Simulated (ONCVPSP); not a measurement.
**An ONCV potential for Al, from input to tests**

Task: generate the file, and judge it by its errors in other configurations, its logarithmic derivatives, its ghosts and its cutoff.

The numbers are computed with ONCVPSP 4.0.1 (PBE, scalar-relativistic, spin-unpolarised reference atom).

**1. Starting point**

The settings as typed:

```json
{
 "element": "aluminium (Al, Z = 13)",
 "type": "optimised norm-conserving Vanderbilt (ONCV)",
 "frozen core": "[Ne]",
 "valence charge": "3",
 "reference configuration": "3s2 (charge +1)",
 "partial waves": "3s: rc 2.10 bohr, ncon 4, nbas 8, qcut 2.5 1/bohr, 2 projectors, debl 0.7 Ha; p scattering state at 0.09 Ha: rc 2.10 bohr, ncon 3, nbas 7, qcut 4.1 1/bohr, 2 projectors, debl 0.6 Ha; d scattering state at 0.33 Ha: rc 2.10 bohr, ncon 4, nbas 8, qcut 5.2 1/bohr, 2 projectors, debl 0.8 Ha",
 "local potential": "polynomial inside 1.65 bohr (lpopt 5, dvloc0 1 Ha)",
 "core correction": "polynomial model core, fcfact 0.55"
}
```

**2. Generating the potential**

The input, Al.dat:

```
# ATOM AND REFERENCE CONFIGURATION
# atsym  z   nc   nv     iexc    psfile
  Al 13.00    3    1        4      upf
#
#   n    l    f
    1    0    2.00
    2    0    2.00
    2    1    6.00
    3    0    2.00
#
# PSEUDOPOTENTIAL AND OPTIMIZATION
# lmax
    2
#
#   l,   rc,      ep,       ncon, nbas, qcut
    0    2.10    0.00    4    8    2.50
    1    2.10    0.09    3    7    4.10
    2    2.10    0.33    4    8    5.20
#
# LOCAL POTENTIAL
# lloc, lpopt,  rc(5),   dvloc0
    4    5    1.65    1.00
#
# VANDERBILT-KLEINMAN-BYLANDER PROJECTORs
# l, nproj, debl
    0    2    0.70
    1    2    0.60
    2    2    0.80
#
# MODEL CORE CHARGE
# icmod, fcfact, rcfact
    1    0.55    0.00
#
# LOG DERIVATIVE ANALYSIS
# epsh1, epsh2, depsh
   -2.00    5.00    0.02
#
# OUTPUT GRID
# rlmax, drl
    6.00    0.01
#
# TEST CONFIGURATIONS
# ncnf
    4
# nvcnf
#   n    l    f
    2
    3    0    2.00
    3    1    1.00
#
    1
    3    0    1.00
#
    2
    3    0    2.00
    3    1    0.50
#
    2
    3    0    1.00
    3    1    2.00
#
```

On the command line:

```
$ oncvpsp.x < Al.dat > Al.out
```

What the program wrote to Al.out (without the consistency checks and plot data):

```text
ONCVPSP  (Optimized Norm-Conservinng Vanderbilt PSeudopotential)
scalar-relativistic version 4.0.1

#   n    l    f        energy (Ha)
    1    0    2.00    -5.5845487E+01
    2    0    2.00    -4.2813901E+00
    2    1    6.00    -2.8661498E+00
    3    0    2.00    -5.4427607E-01

Reference configufation results
  iterations    25
  all-electron total energy (Ha)   -2.42472946D+02

Begin loop to  construct optimized pseudo wave functions
and semi-local pseudopoentials for all angular momenta

   Wellstate for l =  0  n =  4
     eigenvalue =   0.1557
     asymptotic potential =   0.6557
     half-point radius =  4.7827

Calculating optimized projector #   1

 for l=   0

    Fraction of norm inside rc  0.422956
    Optimizing pswf for qcut=   2.50 a_B^-1,  ecut=   3.14 Ha
    Residual kinetic energy error=  8.03D-03 Ha

    Energy error per electron        Cutoff
         Ha          eV             Ha
         0.01000     0.27211        2.86
         0.00100     0.02721       17.58
         0.00010     0.00272       37.08
         0.00001     0.00027       43.70

Calculating optimized projector #   2

 for l=   0

    Fraction of norm inside rc  0.179932
    Optimizing pswf for qcut=   2.50 a_B^-1,  ecut=   3.14 Ha
    Residual kinetic energy error=  1.21D-02 Ha

    Energy error per electron        Cutoff
         Ha          eV             Ha
         0.01000     0.27211        3.29
         0.00100     0.02721        9.15
         0.00010     0.00272       31.41
         0.00001     0.00027       52.93

WARNING wellstate: moderately localized bound state found for n= 3 l=  1
WARNING scattering state with energy  0.05000000
WARNING will be used for the first projector

   Wellstate for l =  1  n =  4
     eigenvalue =   0.0500
     asymptotic potential =   0.5500
     half-point radius =  7.8567

   Wellstate for l =  1  n =  4
     eigenvalue =   0.6500
     asymptotic potential =   1.1500
     half-point radius =  3.8011

Calculating optimized projector #   1

 for l=   1

    Fraction of norm inside rc  0.132653
    Optimizing pswf for qcut=   4.09 a_B^-1,  ecut=   8.38 Ha
    Residual kinetic energy error=  9.20D-06 Ha

    Energy error per electron        Cutoff
         Ha          eV             Ha
         0.01000     0.27211        1.64
         0.00100     0.02721        2.64
         0.00010     0.00272        6.18
         0.00001     0.00027        8.63

Calculating optimized projector #   2

 for l=   1

    Fraction of norm inside rc  0.245114
    Optimizing pswf for qcut=   4.09 a_B^-1,  ecut=   8.38 Ha
    Residual kinetic energy error=  3.64D-05 Ha

    Energy error per electron        Cutoff
         Ha          eV             Ha
         0.01000     0.27211        2.73
         0.00100     0.02721        5.22
         0.00010     0.00272        7.34
         0.00001     0.00027       34.81

   Wellstate for l =  2  n =  4
     eigenvalue =   0.3300
     asymptotic potential =   0.8300
     half-point radius =  6.5088

   Wellstate for l =  2  n =  4
     eigenvalue =   1.1300
     asymptotic potential =   1.6300
     half-point radius =  3.5293

Calculating optimized projector #   1

 for l=   2

    Fraction of norm inside rc  0.179714
    Optimizing pswf for qcut=   5.21 a_B^-1,  ecut=  13.56 Ha
    Residual kinetic energy error=  5.43D-05 Ha

    Energy error per electron        Cutoff
         Ha          eV             Ha
         0.01000     0.27211        5.91
         0.00100     0.02721        9.71
         0.00010     0.00272       12.79
         0.00001     0.00027       36.33

Calculating optimized projector #   2

 for l=   2

    Fraction of norm inside rc  0.326955
    Optimizing pswf for qcut=   5.21 a_B^-1,  ecut=  13.56 Ha
    Residual kinetic energy error=  6.79D-04 Ha

    Energy error per electron        Cutoff
         Ha          eV             Ha
         0.01000     0.27211        9.87
         0.00100     0.02721       13.10
         0.00010     0.00272       21.17
         0.00001     0.00027       45.25

Construct Vanderbilt / Kleinmman-Bylander projectors

B matrix Hermiticity error, ll=   0
   1   2    2.2745E-05

  Orthonormal projector coefficients  4.7385E+00  1.6341E+00

B matrix Hermiticity error, ll=   1
   1   2   -1.5806E-05

  Orthonormal projector coefficients  1.2731E+00  1.9145E-01

B matrix Hermiticity error, ll=   2
   1   2   -2.0798E-05

  Orthonormal projector coefficients -2.0062E+00 -5.9629E-01

Model core correction analysis
  based on d2Exc/dn_idn_j

d2excae - all-electron derivatives

   -2.171183D-02

d2excps - pseudofunction derivatives with no core correction

   -2.673966D-02

rms 2nd derivative error    5.027834E-03

Polynomial model core charge

d2excps - pseudofunction derivatives with core correction

   -2.173038D-02

rms 2nd derivative error    1.855540E-05

Pseudoatom total energy   -1.752774

Diagnostic tests using Vanderbilt-Kleinman-Bylander pseudopotentials
  1 or more projectors used as specified by nproj input data

   l    rcore       rmatch      e in        delta e   norm test  slope test

   0   2.1073831   2.1713678  -0.5442761  -0.0000013   1.0000191   1.0000383
   0   2.1073831   2.1713678   0.1557239   0.0000006   1.0000763   1.0000763

   1   2.1073831   2.1713678   0.0500000   0.0000164   1.0000358   1.0000358
   1   2.1073831   2.1713678   0.6500000   0.0000333   1.0000864   1.0000864

   2   2.1073831   2.1713678   0.3300000   0.0000045   1.0000367   1.0000367
   2   2.1073831   2.1713678   1.1300000   0.0000013   1.0000830   1.0000830

 Testing for bound ghosts
   n   l    E NL Schr. Eq   E Basis Diag.   E Cutoff

   1   0       -0.544277       -0.542446     58.73

   2   1       -0.332780       -0.323885     49.99

   3   2       -0.114615       -0.057307     77.36

 Testing for highly-localized positive-energy ghosts
       l    <radius>/rc     E Basis Diag.   E Cutoff

       0        0.989994        3.941064     58.73  WARNING - GHOST(+)

Test configuration 0

   n   l     f        eae           eps        diff
   1   0  2.0000  -55.84548693
   2   0  2.0000   -4.28139008
   2   1  6.0000   -2.86614977
   3   0  2.0000   -0.54427607   -0.54427733   -1.27D-06

    Total energies and differences
      AE_ref= -2.42472946D+02  AE_tst= -2.42472946D+02  dif=  0.00D+00
      PS_ref= -1.75277356D+00  PS_tst= -1.75277356D+00  dif= -3.11D-15
      PSP excitation error=  3.11D-15

Test configuration 1

   n   l     f        eae           eps        diff
   1   0  2.0000  -55.53353116
   2   0  2.0000   -3.97499583
   2   1  6.0000   -2.55933530
   3   0  2.0000   -0.28491419   -0.28502380   -1.10D-04
   3   1  1.0000   -0.09966782   -0.09971086   -4.30D-05

    Total energies and differences
      AE_ref= -2.42472946D+02  AE_tst= -2.42684666D+02  dif= -2.12D-01
      PS_ref= -1.75277356D+00  PS_tst= -1.96457766D+00  dif= -2.12D-01
      PSP excitation error=  8.33D-05

Test configuration 2

   n   l     f        eae           eps        diff
   1   0  2.0000  -56.31071886
   2   0  2.0000   -4.73212529
   2   1  6.0000   -3.31704612
   3   0  1.0000   -0.87271849   -0.87311172   -3.93D-04

    Total energies and differences
      AE_ref= -2.42472946D+02  AE_tst= -2.41766424D+02  dif=  7.07D-01
      PS_ref= -1.75277356D+00  PS_tst= -1.04603392D+00  dif=  7.07D-01
      PSP excitation error= -2.19D-04

Test configuration 3

   n   l     f        eae           eps        diff
   1   0  2.0000  -55.67649395
   2   0  2.0000   -4.11605573
   2   1  6.0000   -2.70055887
   3   0  2.0000   -0.40769662   -0.40778507   -8.84D-05
   3   1  0.5000   -0.20951108   -0.20959677   -8.57D-05

    Total energies and differences
      AE_ref= -2.42472946D+02  AE_tst= -2.42608023D+02  dif= -1.35D-01
      PS_ref= -1.75277356D+00  PS_tst= -1.88789728D+00  dif= -1.35D-01
      PSP excitation error=  4.67D-05

Test configuration 4

   n   l     f        eae           eps        diff
   1   0  2.0000  -55.60231378
   2   0  2.0000   -4.04183156
   2   1  6.0000   -2.62575839
   3   0  1.0000   -0.31508232   -0.31572794   -6.46D-04
   3   1  2.0000   -0.12285761   -0.12284665    1.10D-05

    Total energies and differences
      AE_ref= -2.42472946D+02  AE_tst= -2.42495805D+02  dif= -2.29D-02
      PS_ref= -1.75277356D+00  PS_tst= -1.77536111D+00  dif= -2.26D-02
      PSP excitation error= -2.72D-04
```

Run time: 4.7 s. Hardware: 1 thread, shared host.

The projector energies used in the p channel were 0.050, 0.650 Ha; the program set a typed value aside.

All-electron and pseudo partial waves u(r) = r·R(r), from the program's wave files:

| r (bohr) | 3s AE | 3s PS |
| --- | --- | --- |
| 0.105 | 0.1197 | 0.0340 |
| 0.210 | -0.1077 | 0.0668 |
| 0.315 | -0.2705 | 0.0985 |
| 0.420 | -0.3188 | 0.1307 |
| 0.525 | -0.2800 | 0.1657 |
| 0.630 | -0.1893 | 0.2050 |
| 0.735 | -0.0731 | 0.2479 |
| 0.840 | 0.0506 | 0.2925 |
| 0.945 | 0.1710 | 0.3363 |
| 1.050 | 0.2818 | 0.3788 |
| 1.155 | 0.3798 | 0.4212 |
| 1.260 | 0.4637 | 0.4659 |
| 1.365 | 0.5333 | 0.5140 |
| 1.470 | 0.5896 | 0.5643 |
| 1.575 | 0.6336 | 0.6126 |
| 1.680 | 0.6664 | 0.6538 |
| 1.785 | 0.6889 | 0.6836 |
| 1.890 | 0.7022 | 0.7009 |
| 1.995 | 0.7074 | 0.7072 |
| 2.100 | 0.7053 | 0.7053 |
| 2.205 | 0.6971 | 0.6971 |
| 2.310 | 0.6838 | 0.6838 |
| 2.415 | 0.6663 | 0.6663 |
| 2.520 | 0.6454 | 0.6453 |
| 2.625 | 0.6218 | 0.6218 |
| 2.730 | 0.5964 | 0.5963 |

Densities times 4π (e/bohr³); a dash where the program caps the true core:

| r (bohr) | pseudo valence | true core | model core |
| --- | --- | --- | --- |
| 0.105 | 0.2102 | – | 5.748 |
| 0.315 | 0.1956 | – | 5.611 |
| 0.525 | 0.1993 | – | 5.004 |
| 0.735 | 0.2276 | – | 3.833 |
| 0.945 | 0.2533 | 4.486 | 2.395 |
| 1.155 | 0.266 | 1.378 | 1.157 |
| 1.365 | 0.2836 | 0.4259 | 0.4219 |
| 1.575 | 0.3026 | 0.1336 | 0.1336 |
| 1.785 | 0.2933 | 0.04269 | 0.04269 |
| 1.995 | 0.2514 | 0.01387 | 0.01387 |
| 2.205 | 0.1999 | 0.004561 | 0.004561 |
| 2.415 | 0.1522 | 0.001514 | 0.001514 |
| 2.625 | 0.1122 | 0.0005062 | 0.0005062 |

**3. The configuration tests of the same run**

The tests as a table, with energies relative to 3s2.

| valence configuration | charge | ΔE all-electron (eV) | error AE − PS (meV) |
| --- | --- | --- | --- |
| 3s2 3p1 | 0 | -5.761 | +2.3 |
| 3s1 | +2 | 19.225 | -6.0 |
| 3s2 3p0.5 | +0.5 | -3.676 | +1.3 |
| 3s1 3p2 | 0 | -0.622 | -7.4 |

**4. Scattering by logarithmic derivatives**

Taken from the files of the generation run. The phase is arctan(r·R′/R) of the radial function R, unwrapped, with energies in Ha. A pole is an energy at which the radial function vanishes at the test radius. The pseudo phase is shifted by a multiple of π to meet the all-electron one at the reference energy. Levels narrower than the energy grid can be missing from the poles. The last column is the largest difference on the grid between −0.5 and +0.5 Ha.

```tsv
channel	radius (bohr)	reference (Ha)	poles AE	poles PS	window around the reference with phases within 0.05 rad (Ha)	largest difference near zero (rad)
s	2.13	-0.54	0.82	0.82, 3.81	below 2.2	0.000
p	2.13	0.05	1.25	1.25	below 2.6	0.001
d	2.13	0.33	1.47	1.47	below 3.0	0.000
```

Phases (rad) along the scan:

| E (Ha) | p AE | p PS | s AE | s PS |
| --- | --- | --- | --- | --- |
| -1.98 | 1.193 | 1.185 | 1.108 | 1.107 |
| -1.62 | 1.108 | 1.102 | 0.963 | 0.962 |
| -1.26 | 0.961 | 0.956 | 0.650 | 0.649 |
| -0.90 | 0.653 | 0.649 | -0.084 | -0.085 |
| -0.54 | -0.054 | -0.056 | -0.885 | -0.885 |
| -0.18 | -0.847 | -0.847 | -1.244 | -1.244 |
| 0.18 | -1.218 | -1.218 | -1.412 | -1.412 |
| 0.54 | -1.393 | -1.393 | -1.512 | -1.512 |
| 0.90 | -1.497 | -1.497 | -1.586 | -1.586 |
| 1.26 | -1.572 | -1.573 | -1.651 | -1.653 |
| 1.62 | -1.639 | -1.641 | -1.721 | -1.727 |
| 1.98 | -1.712 | -1.717 | -1.813 | -1.836 |
| 2.34 | -1.810 | -1.830 | -1.971 | -2.075 |
| 2.70 | -1.985 | -2.075 | -2.345 | -3.064 |
| 3.06 | -2.455 | -2.999 | -3.347 | -4.261 |
| 3.42 | -3.615 | -4.142 | -4.107 | -4.554 |
| 3.78 | -4.221 | -4.441 | -4.368 | -4.700 |
| 4.14 | -4.425 | -4.560 | -4.486 | -4.849 |
| 4.50 | -4.522 | -4.628 | -4.554 | -5.199 |
| 4.86 | -4.580 | -4.677 | -4.600 | -6.796 |

**5. Convergence and ghost test**

From the same output: the cutoffs (Ha) at which the residual kinetic energy of the hardest occupied pseudo-wave falls to 1 and 0.1 mHa per electron are 18 Ha and 37 Ha.

The program's own ghost test: no bound ghost flagged; GHOST(+) flagged for s at 107.2 eV.

Cutoff (Ha) at which the first wave of each channel reaches a given error (Ha per electron):

| error | s | p | d |
| --- | --- | --- | --- |
| 1.0e-02 | 2.9 | 1.6 | 5.9 |
| 3.2e-03 | 4.7 | 2.1 | 8.0 |
| 1.0e-03 | 17.6 | 2.6 | 9.7 |
| 3.2e-04 | 32.9 | 4.6 | 11.3 |
| 1.0e-04 | 37.1 | 6.2 | 12.8 |
| 3.2e-05 | 40.2 | 7.2 | 16.5 |
| 1.0e-05 | 43.7 | 8.6 | 36.3 |

**6. Results**

| quantity | value |
| --- | --- |
| cutoffs for 1 and 0.1 mHa per electron, occupied waves | 18 Ha and 37 Ha |
| bound ghosts | none found |
| GHOST(+) flags | s at 107 eV |
| largest test error (AE − PS) | -7.4 meV, for 3s1 3p2 |
| largest phase difference near zero energy, channels read | 0.001 rad |
| rms error of d²Exc/dn², without and with the model core | 5.03 and 0.02 mHa |
| projector energies reset by the program | p: 0.050, 0.650 Ha |

By total energies transferability is good: the largest error is 7.4 meV on 0.6 eV, for 3s1 3p2. By its cutoff, 18 Ha for the looser tolerance, it is of middling hardness. It is free of bound ghosts as far as tested. Near zero energy the phases of the channels with partial waves agree within 0.001 rad. The program also flags highly localised states, GHOST(+) (s). All of this concerns the isolated atom, not yet a solid.
